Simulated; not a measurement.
# CaBr: a trial structure relaxed

Aim: relax a trial structure of CaBr and see where it ends.

Program: an electronic-structure code. Level of theory: DFT PBE, scalar-relativistic, plane waves, PAW. These are calculated values, not measurements.

### Step 1. The starting structure

It takes space group P6/mmm (No. 191, hexagonal). Conventional cell: a = 4.320 Å, b = 4.320 Å, c = 8.349 Å, α = 90.00°, β = 90.00°, γ = 120.00°. Ca (site symmetry 6/mmm) is surrounded by 2 Br at 1.89 Å. Around Ca (site symmetry 6/mmm) lie 2 Br at 2.28 Å. Br (site symmetry 6mm) is surrounded by 2 Ca at 1.89 to 2.28 Å.

As a file:

```cif
data_structure
_symmetry_space_group_name_H-M 'P6/mmm'
_symmetry_Int_Tables_number 191
_cell_length_a 4.3196
_cell_length_b 4.3196
_cell_length_c 8.3494
_cell_angle_alpha 90.000
_cell_angle_beta 90.000
_cell_angle_gamma 120.000
_cell_volume 134.92
loop_
_atom_site_label
_atom_site_type_symbol
_atom_site_symmetry_multiplicity
_atom_site_Wyckoff_symbol
_atom_site_fract_x
_atom_site_fract_y
_atom_site_fract_z
_atom_site_occupancy
Ca1 Ca 1 b 0.00000 0.00000 0.50000 1
Ca2 Ca 1 a 0.00000 0.00000 0.00000 1
Br1 Br 2 e 0.00000 0.00000 0.27365 1
```

The cell is invented: random cell by space group and Wyckoff sites (P6/mmm, No. 191). Its size is a rough estimate.

### Step 2. A first look at the guess

Contents of input.yaml:

```yaml
crystal:
  lattice:
    - [4.31958554, 0.0, 0.0]
    - [-2.15979277, 3.74087081, 0.0]
    - [0.0, 0.0, 8.34938103]
  atoms:
    - { symbol: Ca, position: [0.0, 0.0, 0.5] }
    - { symbol: Ca, position: [0.0, 0.0, 0.0] }
    - { symbol: Br, position: [0.0, 0.0, 0.27364834] }
    - { symbol: Br, position: [0.0, 0.0, 0.72635166] }
basis:
  ecutwfc: 420
kpoints:
  mp_grid: { grid: [6, 6, 2] }
hamiltonian:
  xc: pbe
scf:
  occupations: { method: gaussian, width: 0.1 }
  lower_state_search: "off"
output:
  forces: true
  stress: true
  eigenvalues: true
```

The run is started by

```bash
$ dft run input.yaml --threads 1 --pin off --max-ram 2048MiB --backend cpu --events-out ev --progress --plain --runs-dir out
```

The program printed (excerpt; [...] marks lines left out):

```text
Warning: RAYON_NUM_THREADS=1 ignored (pool sized by the plan → 1); use --threads N
[...]
Pseudopotentials: kind: paw
Pseudopotential: Ca, paw, valence charge 10, recommended cutoff 420 eV (normal), Ca.paw
Pseudopotential: Br, paw, valence charge 7, recommended cutoff 420 eV (normal), Br.paw
Functional definition: PBE
[...]
Crystal: 4 atoms, lattice volume = 134.918 Å³
Basis set: ecut = 420 eV, 2649 PW (Γ), exchange–correlation on 60×60×120 points (8 copies of the dense FFT grid, shifted against one another)
Bands: 21, of which v1, the nominal top of the filled ones, is band 17 counted from 1 (16 counted from 0)
Symmetry: 24 space group operations
Space group: P6/mmm (ITA 191), of the structure as read, at distance tolerance 5.1e-5 Å
k-points: 14 of 72
[...]
SCF iter   1: F=—  HF=-9190.893324 eV  |F-HF|=—  |Δ(HF+E_count)|=         —  Δρ=1.21e-2  dr2=1.43e0  ethr=1.77e-3  ⟨swp⟩=9.6  Hψ=2018  notcnv=0
[...]
SCF iter   8: F=-9190.651456 eV  HF=-9190.651456 eV  |F-HF|=1.38e-8  |Δ(HF+E_count)|=   7.27e-7  Δρ=3.61e-6  dr2=1.38e-8  ethr=2.94e-10  ⟨swp⟩=9.4  Hψ=1679  notcnv=0
[...]
SCF converged after 8 iterations
Free energy (F): -9190.651456 eV
[...]
E sigma→0 (E₀):  -9190.647096 eV
Entropy (-TS):   -0.008719 eV (-2.180 meV/atom)
Fermi energy:    5.612098 eV
[...]
--- Forces (eV/Å), atoms counted from 1 ---
  atom   1  Ca     0.00000000     0.00000000     0.00000000
  atom   2  Ca    -0.00000000    -0.00000000     0.00000000
  atom   3  Br     0.00000000    -0.00000000   -16.42292893
  atom   4  Br    -0.00000000     0.00000000    16.42292893
[...]
--- Stress (GPa, compression-positive) ---
       -0.437971       0.000000       0.000000
        0.000000      -0.437971       0.000000
        0.000000       0.000000     136.824579
  P = ⅓ Tr σ = 45.3162 GPa (453.162 kbar)
--- Band table (eV; the first three rows and the last of 14) ---
  k-point 0: bands = ["-35.7367", "-35.4103", "-19.6760", "-17.4208", "-16.8078", "-16.8078", "-16.1251", "-16.1251", "-11.7450", "-9.0135", "-0.8936", "0.1055", "0.1055", "1.2392", "1.2392", "3.6632", "4.0864", "4.5187", "7.7457", "7.7457", "7.8986"]
[...]
```

Wall time 2.9 s (1 thread of Arm Neoverse V1, shared host); peak memory 0.35 GiB.

Read-out: pressure 45.3 GPa, largest force 16.42 eV/Å, gap on this mesh none (metal). A guess like this is first relaxed loosely on the coarse mesh.

### Step 3. Coarse relaxation

input.yaml, as its differences from that of step 2:

```diff
@@ -23 +23,6 @@
   eigenvalues: true
+relax:
+  adjacent_minimum: "off"
+  f_tol: 0.04
+  max_steps: 70
+  cell: { stress_tol: 0.4 }
```

The run is started by

```bash
$ dft run input.yaml --threads 1 --pin off --max-ram 2048MiB --backend cpu --events-out ev --progress --plain --runs-dir out
```

The program printed:

```text
Warning: RAYON_NUM_THREADS=1 ignored (pool sized by the plan → 1); use --threads N
Engine: dft, aarch64-unknown-linux-gnu
Pseudopotentials: kind: paw
Pseudopotential: Ca, paw, valence charge 10, recommended cutoff 420 eV (normal), Ca.paw
Pseudopotential: Br, paw, valence charge 7, recommended cutoff 420 eV (normal), Br.paw
Functional definition: PBE
  parameter kappa = 0.804
  parameter beta = 0.06672455060314922
  exchange = pbe_x(kappa = kappa, mu = beta*pi^2/3)
  correlation = pbe_c(beta = beta)
Crystal: 4 atoms, lattice volume = 134.918 Å³
Basis set: ecut = 420 eV, 2649 PW (Γ), exchange–correlation on 60×60×120 points (8 copies of the dense FFT grid, shifted against one another)
Bands: 21, of which v1, the nominal top of the filled ones, is band 17 counted from 1 (16 counted from 0)
Symmetry: 24 space group operations
Space group: P6/mmm (ITA 191), of the structure as read, at distance tolerance 5.1e-5 Å
k-points: 14 of 72
Non-local potential: Ca, projectors of the file, l = 0: 3, l = 1: 2, l = 2: 2
Non-local potential: Br, projectors of the file, l = 0: 2, l = 1: 2, l = 2: 2
PAW form: soft (Blöchl's): semilocal exchange-correlation on the pseudo side does not see the compensation charge
PAW one-centre angular grid: Ca, 110 points (default); XC on 64 Gauss nodes
PAW one-centre angular grid: Br, 110 points (default); XC on 64 Gauss nodes
Initial density: superposition of atomic densities (neutral atoms: chi_scale 0, normalization atom), corrected by the library's trained network
Initial wavefunctions: pseudopotential atomic-orbital guess
Functional: x = pbe(κ = 0.804, μ = 0.2195149727645171), c = pbe(β = 0.06672455060314922)
SCF iter   1: F=—  HF=-9190.893324 eV  |F-HF|=—  |Δ(HF+E_count)|=         —  Δρ=1.21e-2  dr2=1.43e0  ethr=1.77e-3  ⟨swp⟩=9.6  Hψ=2018  notcnv=0
preconditioner: auto → LDOS  [insulator: Δε(μ)=0.220 eV  Ē_g=6.148 eV  σ=0.100 eV  W_gap=0.68  n_scr=22 (ndim 8)  ℏωp=12.0 eV  f_vac=0.015  D(μ)=1.98/eV (n_scr^D=4)  ε∞_Penn≈4.8  β→1.0]
SCF iter   2: F=—  HF=-9190.687639 eV  |F-HF|=—  |Δ(HF+E_count)|=   2.06e-1  Δρ=8.24e-3  dr2=1.73e-1  ethr=1.77e-3  ⟨swp⟩=3.6  Hψ=615  notcnv=0  defer=2
SCF iter   3: F=—  HF=-9190.661235 eV  |F-HF|=—  |Δ(HF+E_count)|=   2.64e-2  Δρ=3.51e-3  dr2=7.18e-2  ethr=5.09e-4  ⟨swp⟩=2.7  Hψ=534  notcnv=0  defer=2
SCF iter   4: F=—  HF=-9190.653552 eV  |F-HF|=—  |Δ(HF+E_count)|=   7.68e-3  Δρ=1.50e-3  dr2=1.21e-2  ethr=2.11e-4  ⟨swp⟩=2.0  Hψ=374  notcnv=0  defer=2
SCF iter   5: F=—  HF=-9190.651338 eV  |F-HF|=—  |Δ(HF+E_count)|=   2.21e-3  Δρ=3.37e-4  dr2=5.88e-4  ethr=3.56e-5  ⟨swp⟩=2.0  Hψ=381  notcnv=0  defer=2
SCF iter   6: F=—  HF=-9190.651337 eV  |F-HF|=—  |Δ(HF+E_count)|=   9.03e-7  Δρ=7.64e-5  dr2=1.08e-5  ethr=1.73e-6  ⟨swp⟩=2.2  Hψ=426  notcnv=0  defer=2
SCF iter   7: F=—  HF=-9190.651455 eV  |F-HF|=—  |Δ(HF+E_count)|=   1.18e-4  Δρ=1.69e-5  dr2=3.98e-7  ethr=3.19e-8  ⟨swp⟩=2.0  Hψ=518  notcnv=0  defer=2
SCF iter   8: F=-9190.651456 eV  HF=-9190.651456 eV  |F-HF|=1.38e-8  |Δ(HF+E_count)|=   7.27e-7  Δρ=3.61e-6  dr2=1.38e-8  ethr=2.94e-10  ⟨swp⟩=9.5  Hψ=1693  notcnv=0
SCF 1 converged in 8 iterations: F = -9190.651456 eV  dr2 = 1.38e-8
relax step   1: F+E_penalty+E_count = -9190.65145572 eV  Δ(F+E_penalty+E_count) = +0.000e0 eV  max|allowed force component| = 1.642e1 eV/Å  Δτ_max = 0.0000 Å  P = +45.316 GPa  Ω = 134.918 Å³  (8 SCF iters, dr2 threshold 1.00e-7 eV, accepted)
Crystal: 4 atoms, lattice volume = 141.566 Å³
Basis set: ecut = 420 eV, 2747 PW (Γ), exchange–correlation on 60×60×120 points (8 copies of the dense FFT grid, shifted against one another)
Initial density: handed on by an earlier stage of this run
Initial wavefunctions: those handed on with the density
iter 1 solved again at ethr=4.96e-4 eV; its pass at ethr=3.10e-3 eV (dr2=1.68e-1 eV) is discarded
SCF iter   1: F=—  HF=-9197.843767 eV  |F-HF|=—  |Δ(HF+E_count)|=         —  Δρ=9.26e-3  dr2=1.69e-1  ethr=4.96e-4  ⟨swp⟩=1.0  Hψ=2071  notcnv=0
preconditioner: auto → Kerker (q_TF=auto, 2.151 Å⁻¹)  [metal: Δε(μ)=0.110 eV  Ē_g=5.905 eV  σ=0.100 eV  W_gap=0.49  n_scr=24 (ndim 8)  ℏωp=11.7 eV  f_vac=0.001  D(μ)=1.43/eV (n_scr^D=2)]
SCF iter   2: F=—  HF=-9197.786193 eV  |F-HF|=—  |Δ(HF+E_count)|=   5.76e-2  Δρ=4.76e-3  dr2=5.40e-2  ethr=4.96e-4  ⟨swp⟩=3.3  Hψ=567  notcnv=0
preconditioner: auto → Resta (q_TF=auto, 2.151 Å⁻¹)  ε∞=4.9  [insulator: Δε(μ)=0.121 eV  Ē_g=5.915 eV  σ=0.100 eV  W_gap=0.52  n_scr=24 (ndim 8)  ℏωp=11.7 eV  f_vac=0.002  D(μ)=1.40/eV (n_scr^D=2)  ε∞_Penn≈4.9]
SCF iter   3: F=—  HF=-9197.763192 eV  |F-HF|=—  |Δ(HF+E_count)|=   2.30e-2  Δρ=1.04e-3  dr2=3.79e-3  ethr=1.59e-4  ⟨swp⟩=2.0  Hψ=494  notcnv=0
SCF iter   4: F=—  HF=-9197.762502 eV  |F-HF|=—  |Δ(HF+E_count)|=   6.90e-4  Δρ=4.17e-4  dr2=8.95e-4  ethr=1.11e-5  ⟨swp⟩=2.4  Hψ=535  notcnv=0
SCF iter   5: F=—  HF=-9197.762484 eV  |F-HF|=—  |Δ(HF+E_count)|=   1.79e-5  Δρ=1.23e-4  dr2=3.13e-5  ethr=2.63e-6  ⟨swp⟩=2.2  Hψ=383  notcnv=0
SCF iter   6: F=—  HF=-9197.762378 eV  |F-HF|=—  |Δ(HF+E_count)|=   1.06e-4  Δρ=2.84e-5  dr2=1.25e-6  ethr=9.20e-8  ⟨swp⟩=2.1  Hψ=441  notcnv=0
SCF iter   7: F=-9197.762380 eV  HF=-9197.762380 eV  |F-HF|=8.77e-8  |Δ(HF+E_count)|=   2.09e-6  Δρ=7.30e-6  dr2=1.10e-7  ethr=1.18e-9  ⟨swp⟩=8.0  Hψ=1547  notcnv=0
SCF 2 converged in 7 iterations: F = -9197.762380 eV  dr2 = 1.10e-7
relax step   2: F+E_penalty+E_count = -9197.76238011 eV  Δ(F+E_penalty+E_count) = -7.111e0 eV  max|allowed force component| = 3.908e0 eV/Å  Δτ_max = 0.1335 Å  P = +27.433 GPa  Ω = 141.566 Å³  energy of the carried Pulay correction = -5.213e-4 eV  (7 SCF iters, dr2 threshold 4.00e-7 eV, accepted)
Crystal: 4 atoms, lattice volume = 148.126 Å³
Basis set: ecut = 420 eV, 2869 PW (Γ), exchange–correlation on 60×60×120 points (8 copies of the dense FFT grid, shifted against one another)
iter 1 solved again at ethr=2.16e-4 eV; its pass at ethr=3.10e-3 eV (dr2=7.34e-2 eV) is discarded
SCF iter   1: F=—  HF=-9200.736241 eV  |F-HF|=—  |Δ(HF+E_count)|=         —  Δρ=5.60e-3  dr2=7.44e-2  ethr=2.16e-4  ⟨swp⟩=1.1  Hψ=2092  notcnv=0
preconditioner: auto → Resta (q_TF=auto, 2.135 Å⁻¹)  ε∞=4.9  [insulator: Δε(μ)=0.285 eV  Ē_g=5.796 eV  σ=0.100 eV  W_gap=0.62  n_scr=24 (ndim 8)  ℏωp=11.4 eV  f_vac=0.001  D(μ)=2.06/eV (n_scr^D=4)  ε∞_Penn≈4.9]
SCF iter   2: F=—  HF=-9200.709461 eV  |F-HF|=—  |Δ(HF+E_count)|=   2.68e-2  Δρ=2.72e-3  dr2=2.06e-2  ethr=2.16e-4  ⟨swp⟩=3.0  Hψ=554  notcnv=0
SCF iter   3: F=—  HF=-9200.700744 eV  |F-HF|=—  |Δ(HF+E_count)|=   8.72e-3  Δρ=5.98e-4  dr2=3.12e-3  ethr=6.06e-5  ⟨swp⟩=2.0  Hψ=475  notcnv=0
SCF iter   4: F=—  HF=-9200.700363 eV  |F-HF|=—  |Δ(HF+E_count)|=   3.81e-4  Δρ=2.87e-4  dr2=3.64e-4  ethr=9.18e-6  ⟨swp⟩=2.0  Hψ=377  notcnv=0
SCF iter   5: F=—  HF=-9200.700274 eV  |F-HF|=—  |Δ(HF+E_count)|=   8.88e-5  Δρ=1.01e-4  dr2=2.70e-5  ethr=1.07e-6  ⟨swp⟩=2.3  Hψ=385  notcnv=0
SCF iter   6: F=—  HF=-9200.700287 eV  |F-HF|=—  |Δ(HF+E_count)|=   1.30e-5  Δρ=2.13e-5  dr2=1.28e-6  ethr=7.93e-8  ⟨swp⟩=2.0  Hψ=392  notcnv=0
SCF iter   7: F=-9200.700289 eV  HF=-9200.700288 eV  |F-HF|=7.15e-8  |Δ(HF+E_count)|=   1.45e-6  Δρ=5.49e-6  dr2=8.19e-8  ethr=1.18e-9  ⟨swp⟩=7.5  Hψ=1508  notcnv=0
SCF 3 converged in 7 iterations: F = -9200.700289 eV  dr2 = 8.19e-8
relax step   3: F+E_penalty+E_count = -9200.70028851 eV  Δ(F+E_penalty+E_count) = -2.938e0 eV  max|allowed force component| = 1.549e0 eV/Å  Δτ_max = 0.0298 Å  P = +17.703 GPa  Ω = 148.126 Å³  energy of the carried Pulay correction = -1.012e-3 eV  (7 SCF iters, dr2 threshold 4.00e-7 eV, accepted)
[... from here on, the SCF cycles and remarks between the steps are left out ...]
relax step   4: F+E_penalty+E_count = -9202.50194773 eV  Δ(F+E_penalty+E_count) = -1.802e0 eV  max|allowed force component| = 1.027e0 eV/Å  Δτ_max = 0.0029 Å  P = +10.919 GPa  Ω = 154.607 Å³  energy of the carried Pulay correction = -1.475e-3 eV  (7 SCF iters, dr2 threshold 4.00e-7 eV, accepted)
relax step   5: F+E_penalty+E_count = -9203.58026616 eV  Δ(F+E_penalty+E_count) = -1.078e0 eV  max|allowed force component| = 5.953e-1 eV/Å  Δτ_max = 0.0056 Å  P = +6.290 GPa  Ω = 158.856 Å³  energy of the carried Pulay correction = -1.767e-3 eV  (8 SCF iters, dr2 threshold 4.00e-7 eV, accepted)
relax step   6: F+E_penalty+E_count = -9204.14054355 eV  Δ(F+E_penalty+E_count) = -5.603e-1 eV  max|allowed force component| = 2.711e-1 eV/Å  Δτ_max = 0.0085 Å  P = +2.799 GPa  Ω = 165.197 Å³  energy of the carried Pulay correction = -2.188e-3 eV  (7 SCF iters, dr2 threshold 4.00e-7 eV, accepted)
relax step   7: F+E_penalty+E_count = -9204.32496349 eV  Δ(F+E_penalty+E_count) = -1.844e-1 eV  max|allowed force component| = 4.315e-2 eV/Å  Δτ_max = 0.0129 Å  P = +0.223 GPa  Ω = 171.494 Å³  energy of the carried Pulay correction = -2.590e-3 eV  (7 SCF iters, dr2 threshold 4.00e-7 eV, accepted)
relax step   8: F+E_penalty+E_count = -9204.32659647 eV  Δ(F+E_penalty+E_count) = -1.633e-3 eV  max|allowed force component| = 2.325e-2 eV/Å  Δτ_max = 0.0019 Å  P = +0.030 GPa  Ω = 171.847 Å³  energy of the carried Pulay correction = -2.612e-3 eV  (5 SCF iters, dr2 threshold 4.00e-7 eV, accepted)
relax step   9: F+E_penalty+E_count = -9204.41203441 eV  Δ(F+E_penalty+E_count) = -8.544e-2 eV  max|allowed force component| = 2.272e-2 eV/Å  Δτ_max = 0.0000 Å  P = +0.640 GPa  Ω = 171.847 Å³  stress off target by 1.70e0 GPa  SCF on the basis re-selected at this cell (its energy is not comparable with the rows above)  (7 SCF iters)
relax step  10: F+E_penalty+E_count = -9204.42339088 eV  Δ(F+E_penalty+E_count) = -1.136e-2 eV  max|allowed force component| = 3.945e-3 eV/Å  Δτ_max = 0.0029 Å  P = +0.129 GPa  Ω = 175.123 Å³  energy of the carried Pulay correction = -1.469e-4 eV  (6 SCF iters, dr2 threshold 4.00e-7 eV, accepted)
iter 1 solved again at ethr=1.97e-7 eV; its pass at ethr=3.10e-3 eV (dr2=6.70e-5 eV) is discarded
SCF iter   1: F=—  HF=-9204.423778 eV  |F-HF|=—  |Δ(HF+E_count)|=         —  Δρ=1.71e-5  dr2=2.59e-7  ethr=1.97e-7  ⟨swp⟩=4.2  Hψ=2694  notcnv=0
preconditioner: auto → Resta (q_TF=auto, 2.076 Å⁻¹)  ε∞=6.1  [insulator: Δε(μ)=0.498 eV  Ē_g=4.639 eV  σ=0.100 eV  W_gap=0.79  n_scr=36 (ndim 8)  ℏωp=10.5 eV  f_vac=0.000  D(μ)=2.33/eV (n_scr^D=4)  ε∞_Penn≈6.1]
SCF iter   2: F=—  HF=-9204.423532 eV  |F-HF|=—  |Δ(HF+E_count)|=   2.46e-4  Δρ=8.73e-6  dr2=1.16e-7  ethr=7.61e-10  ⟨swp⟩=2.1  Hψ=540  notcnv=0
SCF iter   3: F=—  HF=-9204.423533 eV  |F-HF|=—  |Δ(HF+E_count)|=   4.65e-7  Δρ=2.63e-6  dr2=5.25e-8  ethr=3.42e-10  ⟨swp⟩=2.1  Hψ=408  notcnv=0
SCF iter   4: F=—  HF=-9204.423533 eV  |F-HF|=—  |Δ(HF+E_count)|=   3.81e-9  Δρ=2.07e-6  dr2=2.64e-8  ethr=1.54e-10  ⟨swp⟩=2.0  Hψ=386  notcnv=0
SCF iter   5: F=-9204.423533 eV  HF=-9204.423533 eV  |F-HF|=2.99e-9  |Δ(HF+E_count)|=   3.89e-9  Δρ=1.15e-6  dr2=1.51e-9  ethr=7.53e-12  ⟨swp⟩=7.7  Hψ=1433  notcnv=0
SCF 11 converged in 5 iterations: F = -9204.423533 eV  dr2 = 1.51e-9
relax step  11: F+E_penalty+E_count = -9204.42353297 eV  Δ(F+E_penalty+E_count) = -1.421e-4 eV  max|allowed force component| = 3.913e-3 eV/Å  Δτ_max = 0.0000 Å  P = +0.129 GPa  Ω = 175.123 Å³  stress off target by 3.28e-1 GPa  SCF on the basis re-selected at this cell (its energy is not comparable with the rows above)  (5 SCF iters)
basis re-selected at this cell: Δ(F+E_penalty+E_count) = -1.421e-4 eV, ΔP = -0.001 GPa vs the last step (what re-selecting the basis moved, of the pressure what is left beyond the Pulay correction that the steps carried, after the strain that the cell walked since its last selection, with what the two solves' SCF thresholds leave and, on support functions, any second-order correction that the steps lacked; it is no measure of the basis error at this ecutwfc). This SCF's stress stands 3.28e-1 GPa from its target on what of the cell is left free (relax.cell.stress_tol is 4.00e-1 GPa) and its largest allowed force component is 3.91e-3 eV/Å (relax.f_tol is 4.00e-2 eV/Å): within both
SCF converged after 5 iterations
Free energy (F): -9204.423533 eV
Harris-Foulkes:  -9204.423533 eV  (|F-HF|=2.99e-9)
Internal energy: -9204.411880 eV  (E = F + TS)
E sigma→0 (E₀):  -9204.417706 eV
Entropy (-TS):   -0.011653 eV (-2.913 meV/atom)
Fermi energy:    3.290608 eV
--- Per-component energies (eV) ---
  E_band       = -442.191320
  E_kinetic    = 819.506142
  E_local      = -2448.927122  (includes V_loc(G=0)·N_el)
  E_nonlocal   = 267.973081
  E_hartree    = 809.039632
  E_xc         = -801.521942
  E_vxc        = -546.725740  (∫ρ·V_xc dr)
  E_paw        = -6209.742087  (= ΣΔE_a)
  E_vpaw       = -152.097522  (= ΣTr[D̂ρ^β])
  E_aug_tail   = -0.000014  (compensation charges beyond the density's cutoff)
  E_ewald      = -1640.739570
  E_smearing   = -0.011653  (= −TS)
  E_closure    = -0.000000  (closes the sum)
  Σ components = -9204.423533   (vs F -9204.423533, Δ=0.00e0)
--- Forces (eV/Å), atoms counted from 1 ---
  atom   1  Ca    -0.00000000    -0.00000000     0.00000000
  atom   2  Ca     0.00000000     0.00000000     0.00000000
  atom   3  Br    -0.00000000     0.00000000     0.00391321
  atom   4  Br     0.00000000    -0.00000000    -0.00391321
  max |Σ_I F_I| component: 8.67e-19 eV/Å
--- Stress (GPa, compression-positive) ---
        0.029074       0.000000       0.000000
        0.000000       0.029074      -0.000000
        0.000000      -0.000000       0.327559
  P = ⅓ Tr σ = 0.1286 GPa (1.286 kbar)
--- Band table (eV; the first three rows and the last of 14) ---
  k-point 0: bands = ["-38.9629", "-38.9608", "-19.9880", "-19.9880", "-19.9861", "-19.9861", "-19.9094", "-19.8831", "-12.1702", "-12.0002", "-1.8145", "-0.7684", "0.5449", "0.5449", "0.6725", "0.6725", "1.6677", "2.3013", "5.5345", "5.5345", "5.5841"]
  k-point 1: bands = ["-38.9629", "-38.9608", "-19.9880", "-19.9880", "-19.9861", "-19.9861", "-19.8972", "-19.8955", "-12.0865", "-12.0861", "-1.3507", "-1.3496", "0.6069", "0.6069", "0.6072", "0.6072", "2.0213", "2.0219", "5.5585", "5.5585", "5.5595"]
  k-point 2: bands = ["-38.9623", "-38.9602", "-19.9971", "-19.9952", "-19.9903", "-19.9884", "-19.9080", "-19.8820", "-12.1413", "-11.9721", "-1.7239", "-0.7049", "0.1712", "0.2150", "0.4745", "0.6002", "2.2088", "2.5421", "5.2583", "5.3030", "5.7185"]
  k-point 13: bands = ["-38.9603", "-38.9581", "-20.0136", "-20.0136", "-20.0117", "-20.0117", "-19.8916", "-19.8899", "-11.9555", "-11.9551", "-0.9665", "-0.9651", "-0.3058", "-0.3058", "-0.3056", "-0.3056", "4.3951", "4.3951", "4.3961", "4.3961", "5.8407"]
--- Relaxed structure (9 steps of the walk, 9 accepted, 2 SCFs on fresh bases) ---
  F+E_penalty+E_count = -9204.42353297 eV   max|allowed force component| = 3.913e-3 eV/Å   (the final SCF, on the basis selected at the relaxed cell)
  cell:  # Å, volume = 175.1230 Å³
    - [4.289475840229907, 0.0, -2.9737261763482358e-33]
    - [-2.1447379201149537, 3.7147950465587, -7.606910173819567e-34]
    - [-4.91188676618384e-33, -5.016394995251582e-33, 10.990160074623015]
  atoms:
    - { symbol: Ca, position: [-2.058081915750206e-34, 1.7105694144590052e-49, 0.49999999999999994] }
    - { symbol: Ca, position: [9.580274969061625e-34, -3.7092061506874214e-68, -2.077667158492115e-19] }
    - { symbol: Br, position: [-3.686786544562573e-34, 8.552847072295026e-50, 0.24994337382081042] }
    - { symbol: Br, position: [-3.835406508748851e-34, 3.4211388289180104e-49, 0.7500566261791896] }
```

Run time: 33 s. Hardware: 1 thread of Arm Neoverse V1, shared host; peak memory 0.38 GiB.

Step by step:

```csv
step,E - E(step 1) (eV/cell),largest force component (eV/Å),pressure (GPa),volume (Å³)
1,0.0000,16.4229,45.32,134.92
2,-7.1109,3.9081,27.43,141.57
3,-10.0488,1.5492,17.70,148.13
4,-11.8505,1.0268,10.92,154.61
5,-12.9288,0.5953,6.29,158.86
6,-13.4891,0.2711,2.80,165.20
7,-13.6735,0.0431,0.22,171.49
8,-13.6751,0.0232,0.03,171.85
9,-13.7606,0.0227,0.64,171.85
10,-13.7719,0.0039,0.13,175.12
11,-13.7721,0.0039,0.13,175.12
```

Step 1 is the start. Steps 9, 11 each repeat the geometry before them on a plane-wave basis chosen anew, so the energy can jump there without any move.

|  | before | after | change |
| --- | --- | --- | --- |
| a (Å) | 4.320 | 4.289 | -0.7 % |
| b (Å) | 4.320 | 4.289 | -0.7 % |
| c (Å) | 8.349 | 10.990 | +31.6 % |
| volume (Å³/atom) | 33.73 | 43.78 | +29.8 % |
| shortest distance (Å) | 1.890 | 2.747 | +45.3 % |
| space group (0.01 Å) | P6/mmm | P6/mmm | same |

Forces and stress were held to the start's 24 operations: a distortion of lower symmetry was not tested.

(Part 1 of 2 ends here.)
